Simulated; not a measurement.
# Ca2Y: one candidate structure, part 3 of 3

Where does Ca2Y go from the start given, cadmium chloride type (R-3m, No. 166)?

DFT PBE, scalar-relativistic, plane waves, PAW.

### 4 Full relaxation

Input file input.yaml:

```yaml
crystal:
  lattice:
    - [1.8650678687, 1.0767974361, 9.4626294458]
    - [-1.8650678687, 1.0767974361, 9.4626294458]
    - [0.0, -2.1535948721, 9.4626294458]
  atoms:
    - { symbol: Ca, position: [0.7748740702, 0.7748740702, 0.7748740702] }
    - { symbol: Ca, position: [0.2251259298, 0.2251259298, 0.2251259298] }
    - { symbol: "Y", position: [0.0, 0.0, 0.0] }
basis:
  ecutwfc: 420
kpoints:
  mp_grid: { grid: [12, 12, 12] }
hamiltonian:
  xc: pbe
scf:
  occupations: { method: gaussian, width: 0.1 }
output:
  forces: true
  stress: true
  eigenvalues: true
relax:
  adjacent_minimum: "off"
  f_tol: 0.01
  max_steps: 80
  cell: { stress_tol: 0.05 }
```

Launch:

```console
dft run input.yaml --threads 1 --pin off --max-ram 2560MiB --backend cpu --events-out ev --progress --plain --runs-dir out
```

The program printed:

```text
Warning: RAYON_NUM_THREADS=1 ignored (pool sized by the plan → 1); use --threads N
basis.fft_grid_basis auto: the FFT boxes are laid along the combinations [[1, 0, -1], [0, 1, -1], [0, 0, 1]] of the cell's own vectors, 3.730, 3.730 and 9.705 Å long. The dense box has 25×25×72 points. Along the cell's own vectors, as sized, it would have 72×72×72, 8.29 times as many. Of the 12 symmetry operations that the crystal satisfies within crystal.symmetry.tolerance (time reversal apart; of a slab, those that keep its plane) the dense box along the cell's own vectors carries 12, and the one as laid loses 8 of those. basis.fft_grid_basis: typed keeps the cell's own vectors: state it where this run's energies or levels are differenced outside the engine with another run's, or held beside a run that keeps those vectors.
Engine: dft, x86_64-unknown-linux-gnu
Pseudopotentials: kind: paw
Pseudopotential: Ca, paw, valence charge 10, recommended cutoff 420 eV (normal), Ca.paw
Pseudopotential: Y, paw, valence charge 11, recommended cutoff 420 eV (normal), Y.paw
Functional definition: PBE
  parameter kappa = 0.804
  parameter beta = 0.06672455060314922
  exchange = pbe_x(kappa = kappa, mu = beta*pi^2/3)
  correlation = pbe_c(beta = beta)
Crystal: 3 atoms, lattice volume = 114.023 Å³
Basis set: ecut = 420 eV, 2251 PW (Γ), FFT grids on a1−a3, a2−a3, a3, exchange–correlation on 50×50×144 points (8 copies of the dense FFT grid, shifted against one another)
Bands: 20, of which v1, the nominal top of the filled ones, is band 16 counted from 1 (15 counted from 0)
Symmetry: 12 space group operations
Space group: R-3m (ITA 166), of the structure as read, at distance tolerance 4.8e-5 Å
k-points: 189 of 1728
Non-local potential: Ca, projectors of the file, l = 0: 3, l = 1: 2, l = 2: 2
Non-local potential: Y, projectors of the file, l = 0: 3, l = 1: 2, l = 2: 2, l = 3: 1
PAW form: soft (Blöchl's): semilocal exchange-correlation on the pseudo side does not see the compensation charge
PAW one-centre angular grid: Ca, 110 points (default); XC on 64 Gauss nodes
PAW one-centre angular grid: Y, 590 points (default); XC on 64 Gauss nodes
Initial density: superposition of atomic densities (neutral atoms: chi_scale 0, normalization atom), corrected by the library's trained network
Initial wavefunctions: pseudopotential atomic-orbital guess
Functional: x = pbe(κ = 0.804, μ = 0.2195149727645171), c = pbe(β = 0.06672455060314922)
SCF iter   1: F=—  HF=-7482.111817 eV  |F-HF|=—  |Δ(HF+E_count)|=         —  Δρ=2.03e-3  dr2=2.38e-2  ethr=1.77e-3  ⟨swp⟩=7.1  Hψ=21417  notcnv=0
preconditioner: auto → Kerker (q_TF=auto, 2.196 Å⁻¹)  [metal: Δε(μ)=0.010 eV  Ē_g=2.210 eV  σ=0.100 eV  W_gap=0.06  n_scr=24 (ndim 8)  ℏωp=9.2 eV  f_vac=0.000  D(μ)=6.20/eV (n_scr^D=56)]
SCF iter   2: F=—  HF=-7482.111758 eV  |F-HF|=—  |Δ(HF+E_count)|=   5.88e-5  Δρ=1.32e-3  dr2=1.53e-2  ethr=7.68e-5  ⟨swp⟩=1.0  Hψ=5294  notcnv=0
SCF iter   3: F=—  HF=-7482.112154 eV  |F-HF|=—  |Δ(HF+E_count)|=   3.96e-4  Δρ=1.15e-3  dr2=2.03e-2  ethr=4.94e-5  ⟨swp⟩=1.9  Hψ=4218  notcnv=0
SCF iter   4: F=—  HF=-7482.111226 eV  |F-HF|=—  |Δ(HF+E_count)|=   9.28e-4  Δρ=5.99e-4  dr2=5.25e-3  ethr=4.94e-5  ⟨swp⟩=1.0  Hψ=3780  notcnv=0
SCF iter   5: F=—  HF=-7482.110904 eV  |F-HF|=—  |Δ(HF+E_count)|=   3.21e-4  Δρ=1.84e-4  dr2=4.79e-4  ethr=1.69e-5  ⟨swp⟩=1.0  Hψ=3781  notcnv=0
SCF iter   6: F=—  HF=-7482.110873 eV  |F-HF|=—  |Δ(HF+E_count)|=   3.16e-5  Δρ=3.15e-5  dr2=8.20e-6  ethr=1.55e-6  ⟨swp⟩=1.1  Hψ=3801  notcnv=0
SCF iter   7: F=—  HF=-7482.110867 eV  |F-HF|=—  |Δ(HF+E_count)|=   6.02e-6  Δρ=1.16e-5  dr2=8.21e-7  ethr=2.64e-8  ⟨swp⟩=1.8  Hψ=4149  notcnv=0
SCF iter   8: F=—  HF=-7482.110867 eV  |F-HF|=—  |Δ(HF+E_count)|=   4.95e-8  Δρ=3.78e-6  dr2=1.09e-7  ethr=2.65e-9  ⟨swp⟩=1.1  Hψ=3847  notcnv=0
SCF iter   9: F=-7482.110867 eV  HF=-7482.110867 eV  |F-HF|=3.31e-10  |Δ(HF+E_count)|=   8.33e-9  Δρ=6.33e-7  dr2=8.78e-10  ethr=3.23e-10  ⟨swp⟩=3.8  Hψ=11137  notcnv=0
SCF 1 converged in 9 iterations: F = -7482.110867 eV  dr2 = 8.78e-10
relax step   1: F+E_penalty+E_count = -7482.11086685 eV  Δ(F+E_penalty+E_count) = +0.000e0 eV  max|allowed force component| = 3.327e-3 eV/Å  Δτ_max = 0.0000 Å  P = +0.028 GPa  Ω = 114.023 Å³  (9 SCF iters, dr2 threshold 1.00e-7 eV, accepted)
Crystal: 3 atoms, lattice volume = 114.113 Å³
Basis set: ecut = 420 eV, 2263 PW (Γ), FFT grids on a1−a3, a2−a3, a3, exchange–correlation on 50×50×144 points (8 copies of the dense FFT grid, shifted against one another)
Initial density: handed on by an earlier stage of this run
Initial wavefunctions: those handed on with the density
iter 1 solved again at ethr=1.16e-7 eV; its pass at ethr=3.10e-3 eV (dr2=3.60e-5 eV) is discarded
SCF iter   1: F=—  HF=-7482.110915 eV  |F-HF|=—  |Δ(HF+E_count)|=         —  Δρ=4.96e-5  dr2=3.69e-5  ethr=1.16e-7  ⟨swp⟩=2.0  Hψ=22638  notcnv=0
preconditioner: auto → Kerker (q_TF=auto, 2.196 Å⁻¹)  [metal: Δε(μ)=0.005 eV  Ē_g=2.211 eV  σ=0.100 eV  W_gap=0.03  n_scr=24 (ndim 8)  ℏωp=9.2 eV  f_vac=0.000  D(μ)=6.08/eV (n_scr^D=50)]
SCF iter   2: F=—  HF=-7482.110908 eV  |F-HF|=—  |Δ(HF+E_count)|=   6.74e-6  Δρ=2.15e-5  dr2=2.76e-6  ethr=1.16e-7  ⟨swp⟩=1.1  Hψ=3804  notcnv=0
SCF iter   3: F=—  HF=-7482.110908 eV  |F-HF|=—  |Δ(HF+E_count)|=   2.55e-7  Δρ=9.50e-6  dr2=4.43e-7  ethr=8.89e-9  ⟨swp⟩=1.0  Hψ=3787  notcnv=0
SCF iter   4: F=—  HF=-7482.110908 eV  |F-HF|=—  |Δ(HF+E_count)|=   2.83e-8  Δρ=3.78e-6  dr2=8.33e-8  ethr=1.43e-9  ⟨swp⟩=2.1  Hψ=4777  notcnv=0
SCF iter   5: F=-7482.110908 eV  HF=-7482.110908 eV  |F-HF|=4.49e-9  |Δ(HF+E_count)|=   7.34e-9  Δρ=1.03e-6  dr2=5.77e-9  ethr=5.17e-11  ⟨swp⟩=4.0  Hψ=11286  notcnv=0
SCF 2 converged in 5 iterations: F = -7482.110908 eV  dr2 = 5.77e-9
relax step   2: F+E_penalty+E_count = -7482.11090833 eV  Δ(F+E_penalty+E_count) = -4.149e-5 eV  max|allowed force component| = 1.494e-3 eV/Å  Δτ_max = 0.0010 Å  P = +0.012 GPa  Ω = 114.113 Å³  energy of the carried Pulay correction = -2.897e-6 eV  (5 SCF iters, dr2 threshold 1.60e-8 eV, accepted)
Initial wavefunctions: pseudopotential atomic-orbital guess (no wavefunctions were taken with the density)
iter 1 solved again at ethr=1.08e-5 eV; its pass at ethr=3.10e-3 eV (dr2=3.36e-3 eV) is discarded
SCF iter   1: F=—  HF=-7482.110912 eV  |F-HF|=—  |Δ(HF+E_count)|=         —  Δρ=3.79e-6  dr2=9.66e-9  ethr=1.08e-5  ⟨swp⟩=2.1  Hψ=27496  notcnv=0
eigensolver tolerance schedule: the retry pair's looser diagonalisation over-reported the residual by 347528.07 of it (diagonalisation noise at an unbounded share of the residual, at the tolerance the schedule requests for it); recorded, not acted on — ethr = c·dr2/N_el stays at c = 1.0e-1
preconditioner: auto → Kerker (q_TF=auto, 2.196 Å⁻¹)  [metal: Δε(μ)=0.006 eV  Ē_g=2.211 eV  σ=0.100 eV  W_gap=0.03  n_scr=24 (ndim 8)  ℏωp=9.2 eV  f_vac=0.000  D(μ)=6.08/eV (n_scr^D=50)]
SCF iter   2: F=—  HF=-7482.110911 eV  |F-HF|=—  |Δ(HF+E_count)|=   1.22e-6  Δρ=2.00e-6  dr2=5.94e-9  ethr=3.11e-11  ⟨swp⟩=4.0  Hψ=10473  notcnv=0
SCF iter   3: F=—  HF=-7482.110911 eV  |F-HF|=—  |Δ(HF+E_count)|=   2.58e-9  Δρ=1.37e-6  dr2=1.79e-9  ethr=1.92e-11  ⟨swp⟩=1.0  Hψ=3780  notcnv=0
SCF iter   4: F=—  HF=-7482.110911 eV  |F-HF|=—  |Δ(HF+E_count)|=   3.24e-9  Δρ=3.68e-7  dr2=1.45e-10  ethr=5.76e-12  ⟨swp⟩=1.7  Hψ=4265  notcnv=0
SCF iter   5: F=-7482.110911 eV  HF=-7482.110911 eV  |F-HF|=9.09e-12  |Δ(HF+E_count)|=  1.38e-10  Δρ=9.11e-8  dr2=2.13e-11  ethr=1.00e-12  ⟨swp⟩=4.4  Hψ=17373  notcnv=0
SCF 3 converged in 5 iterations: F = -7482.110911 eV  dr2 = 2.13e-11
relax step   3: F+E_penalty+E_count = -7482.11091128 eV  Δ(F+E_penalty+E_count) = -2.946e-6 eV  max|allowed force component| = 1.523e-3 eV/Å  Δτ_max = 0.0000 Å  P = +0.012 GPa  Ω = 114.113 Å³  stress off target by 3.75e-2 GPa  SCF on the basis re-selected at this cell (its energy is not comparable with the rows above)  (5 SCF iters)
basis re-selected at this cell: Δ(F+E_penalty+E_count) = -2.946e-6 eV, ΔP = -0.000 GPa vs the last step (what re-selecting the basis moved, of the pressure what is left beyond the Pulay correction that the steps carried, after the strain that the cell walked since its last selection, with what the two solves' SCF thresholds leave and, on support functions, any second-order correction that the steps lacked; it is no measure of the basis error at this ecutwfc). This SCF's stress stands 3.75e-2 GPa from its target on what of the cell is left free (relax.cell.stress_tol is 5.00e-2 GPa) and its largest allowed force component is 1.52e-3 eV/Å (relax.f_tol is 1.00e-2 eV/Å): within both
SCF converged after 5 iterations
Free energy (F): -7482.110911 eV
Harris-Foulkes:  -7482.110911 eV  (|F-HF|=9.09e-12)
Internal energy: -7482.080506 eV  (E = F + TS)
E sigma→0 (E₀):  -7482.095709 eV
Entropy (-TS):   -0.030405 eV (-10.135 meV/atom)
Fermi energy:    6.424745 eV
--- Per-component energies (eV) ---
  E_band       = -473.853438
  E_kinetic    = 855.726114
  E_local      = -2323.823070  (includes V_loc(G=0)·N_el)
  E_nonlocal   = 177.634974
  E_hartree    = 767.965242
  E_xc         = -444.563301
  E_vxc        = -537.082477  (∫ρ·V_xc dr)
  E_paw        = -4541.879907  (= ΣΔE_a)
  E_vpaw       = -182.239437  (= ΣTr[D̂ρ^β])
  E_aug_tail   = -0.000009  (compensation charges beyond the density's cutoff)
  E_ewald      = -1973.140550
  E_smearing   = -0.030405  (= −TS)
  E_closure    = 0.000000  (closes the sum)
  Σ components = -7482.110911   (vs F -7482.110911, Δ=0.00e0)
--- Forces (eV/Å), atoms counted from 1 ---
  atom   1  Ca     0.00000000    -0.00000000    -0.00152269
  atom   2  Ca     0.00000000     0.00000000     0.00152269
  atom   3  Y      0.00000000    -0.00000000     0.00000000
  max |Σ_I F_I| component: 4.63e-18 eV/Å
--- Stress (GPa, compression-positive) ---
       -0.000586       0.000000       0.000000
        0.000000      -0.000586       0.000000
        0.000000       0.000000       0.037455
  P = ⅓ Tr σ = 0.0121 GPa (0.121 kbar)
--- Band table (eV; the first three rows and the last of 189) ---
  k-point 0: bands = ["-36.6877", "-35.2924", "-35.2867", "-16.7200", "-16.4893", "-16.4893", "-16.3040", "-16.2244", "-16.2244", "-16.2169", "-16.2169", "-16.2165", "2.1138", "3.8158", "4.0296", "6.5951", "7.4387", "8.1257", "8.1257", "8.4899"]
  k-point 1: bands = ["-36.6860", "-35.2912", "-35.2856", "-16.7167", "-16.5097", "-16.4939", "-16.3003", "-16.2357", "-16.2287", "-16.2274", "-16.2194", "-16.2169", "2.2402", "3.9038", "4.1572", "6.6173", "7.3724", "7.9616", "8.2402", "8.4936"]
  k-point 2: bands = ["-36.6814", "-35.2878", "-35.2827", "-16.7077", "-16.5641", "-16.5065", "-16.2927", "-16.2659", "-16.2595", "-16.2355", "-16.2261", "-16.2183", "2.6070", "4.1579", "4.5113", "6.6790", "7.2019", "7.5849", "8.3225", "8.5672"]
  k-point 188: bands = ["-36.6877", "-35.2925", "-35.2866", "-16.7227", "-16.4893", "-16.4893", "-16.2807", "-16.2372", "-16.2238", "-16.2238", "-16.2175", "-16.2175", "2.4842", "2.7677", "4.9635", "6.2876", "7.7946", "8.1420", "8.1420", "8.2020"]
--- Relaxed structure (2 steps of the walk, 2 accepted, 1 SCFs on fresh bases) ---
  F+E_penalty+E_count = -7482.11091128 eV   max|allowed force component| = 1.523e-3 eV/Å   (the final SCF, on the basis selected at the relaxed cell)
  cell:  # Å, volume = 114.1127 Å³
    - [1.8649152159995825, 1.0767093019898697, 9.471639522793792]
    - [-1.8649152159995825, 1.0767093019898697, 9.471639522793792]
    - [4.868474366399096e-34, -2.153418603929692, 9.471639522799482]
  atoms:
    - { symbol: Ca, position: [0.7748401569260281, 0.7748401569260281, 0.7748401569260281] }
    - { symbol: Ca, position: [0.22515984307397185, 0.22515984307397185, 0.22515984307397185] }
    - { symbol: Y, position: [-1.2730806880365373e-21, -1.2730806880365313e-21, -1.2730806880050412e-21] }
```

It took 30 s on 1 thread of Intel Xeon 6975P-C (Granite Rapids), shared host; peak memory 0.66 GiB.

Relaxation path:

| step | E - E(step 1) (eV/cell) | largest force component (eV/Å) | pressure (GPa) | volume (Å³) |
| --- | --- | --- | --- | --- |
| 1 | 0.0000 | 0.0033 | 0.03 | 114.02 |
| 2 | 0.0000 | 0.0015 | 0.01 | 114.11 |
| 3 | 0.0000 | 0.0015 | 0.01 | 114.11 |

Step 1 is the start. Step 3 repeats the geometry before it on a plane-wave basis chosen anew for that cell, so its energy need not be comparable with the rows above.

Lengths and angles in the start's conventional setting:

|  | before | after | change |
| --- | --- | --- | --- |
| a (Å) | 3.730 | 3.730 | 0.0 % |
| b (Å) | 3.730 | 3.730 | 0.0 % |
| c (Å) | 28.388 | 28.415 | +0.1 % |
| volume (Å³/atom) | 38.01 | 38.04 | +0.1 % |
| shortest distance (Å) | 3.730 | 3.730 | 0.0 % |
| space group (0.01 Å) | R-3m | R-3m | same |

The run keeps the 12 symmetry operations of the start, so it could not have lowered the symmetry.

### 5 Changing settings: dispersion d4

Changes to input.yaml since step 4:

```diff
@@ -15,2 +15,3 @@
   xc: pbe
+  dispersion: d4
 scf:
@@ -19,4 +20,4 @@
   forces: true
+  eigenvalues: true
   stress: true
-  eigenvalues: true
 relax:
```

Launch:

```console
dft run input.yaml --threads 1 --pin off --max-ram 2560MiB --backend cpu --events-out ev --progress --plain --runs-dir out
```

The program printed (excerpt; [...] marks lines left out):

```text
Warning: RAYON_NUM_THREADS=1 ignored (pool sized by the plan → 1); use --threads N
[...]
[... 4 set-up lines as earlier in the session ...]
[...]
Crystal: 3 atoms, lattice volume = 114.023 Å³
[...]
  cell:  # Å, volume = 111.7384 Å³
    - [1.851310567146191, 1.0688546543120274, 9.41137577054541]
    - [-1.851310567146191, 1.0688546543120274, 9.41137577054541]
    - [-1.1171251099966072e-33, -2.137709308574326, 9.411375770551057]
  atoms:
    - { symbol: Ca, position: [0.7750773868319747, 0.7750773868319747, 0.7750773868319747] }
    - { symbol: Ca, position: [0.22492261316802523, 0.22492261316802523, 0.22492261316802523] }
    - { symbol: Y, position: [7.139972969355826e-32, 7.10612556637835e-32, -1.424542010204943e-31] }
```

It took 45 s on 1 thread of Intel Xeon 6975P-C (Granite Rapids), shared host; peak memory 0.68 GiB.

| run | ending | energy change | pressure (GPa) | gap (eV) | force (eV/Å) | cycles | time |
| --- | --- | --- | --- | --- | --- | --- | --- |
| step 4 | converged | 0 | 0.0 | 0.00 | 0.00 | - | 30 s |
| variant | converged | -120.9 meV/atom (offset of the dispersion model) | 0.0 | 0.00 | 0.01 | - | 45 s |

Changing the dispersion term moves the energy by -120.9 meV/atom, and the final volume goes from 114.11 to 111.74 Å³. The dispersion term adds attraction between atoms. Cost: 45 s against 30 s.

### 6 Results

What follows sums up all 3 parts. Changes of volume or cell count from the first structure of part 1.

Formation energies count from the elements, computed with the same settings in runs not shown here.

```
                          quantity                                                                        value
               cell (conventional)  a = 3.730 Å, b = 3.730 Å, c = 28.415 Å, α = 90.00°, β = 90.00°, γ = 120.00°
                       space group                                                               R-3m (No. 166)
                            volume                                                                38.04 Å³/atom
                   gap on the mesh                                                                 none (metal)
formation energy from the elements                                                               +0.099 eV/atom
```

**Reading.** The space group stayed R-3m, and from the first guess the volume went from 28.67 to 38.04 Å³/atom. The formation energy of +0.10 eV/atom is positive, so the elements lie lower than this structure; another structure of the compound can lie lower.
